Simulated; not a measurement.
# Mg2Pd: the cost of one run

Method: DFT PBE, scalar-relativistic, plane waves, PAW.

**1. The structure to begin with**

It takes space group I4/mmm (No. 139, tetragonal). Conventional cell: a = 3.240 Å, b = 3.240 Å, c = 10.080 Å, α = 90.00°, β = 90.00°, γ = 90.00°. Mg (site symmetry 4mm) is surrounded by 4 Pd at 2.73 Å and 5 Mg at 2.97 to 3.09 Å. Pd (site symmetry 4/mmm) has 8 Mg at 2.73 Å as nearest neighbours.

Coordinates:

```xyz
3
Lattice="-1.6200 1.6200 5.0401 1.6200 -1.6200 5.0401 1.6200 1.6200 -5.0401" Properties=species:S:1:pos:R:3 pbc="T T T"
Mg    1.6200    1.6200    1.4840
Mg    0.0000    0.0000    3.5561
Pd    1.6200    1.6200   -5.0401
```

The structure comes from the Materials Project (structure only).

**2. A change within a subgroup**

Against the listed cell: strain xx, yy, zz, yz, xz, xy = +1.1, -1.7, -9.3, -0.1, +0.0, +0.0 %; atoms moved by 0.15 Å root mean square, at most 0.17 Å.

Input file input.yaml:

```yaml
crystal:
  lattice:
    - [-1.6373925776, 1.5899132016, 4.5698851168]
    - [1.6373925776, -1.5951549194, 4.5715699437]
    - [1.6373925776, 1.5951549194, -4.5715699437]
  atoms:
    - { symbol: Mg, position: [0.6858763215, 0.6388184829, 0.0470578386] }
    - { symbol: Mg, position: [0.3283763365, 0.3467400068, -0.0183636703] }
    - { symbol: Pd, position: [-0.014252658, 0.0144415103, -0.0286941683] }
basis:
  ecutwfc: 420
kpoints:
  mp_grid: { grid: [16, 16, 16] }
hamiltonian:
  xc: pbe
scf:
  occupations: { method: gaussian, width: 0.1 }
output:
  forces: true
  stress: true
  eigenvalues: true
  populations: true
```

Launch:

```bash
dft run input.yaml --threads 1 --pin off --max-ram 1331MiB --backend cpu --events-out ev --progress --plain --runs-dir out
```

What time and memory should one allow on 1 thread of an x86-64 CPU, shared host?

About 36 s, with a peak of 1.2 GiB.
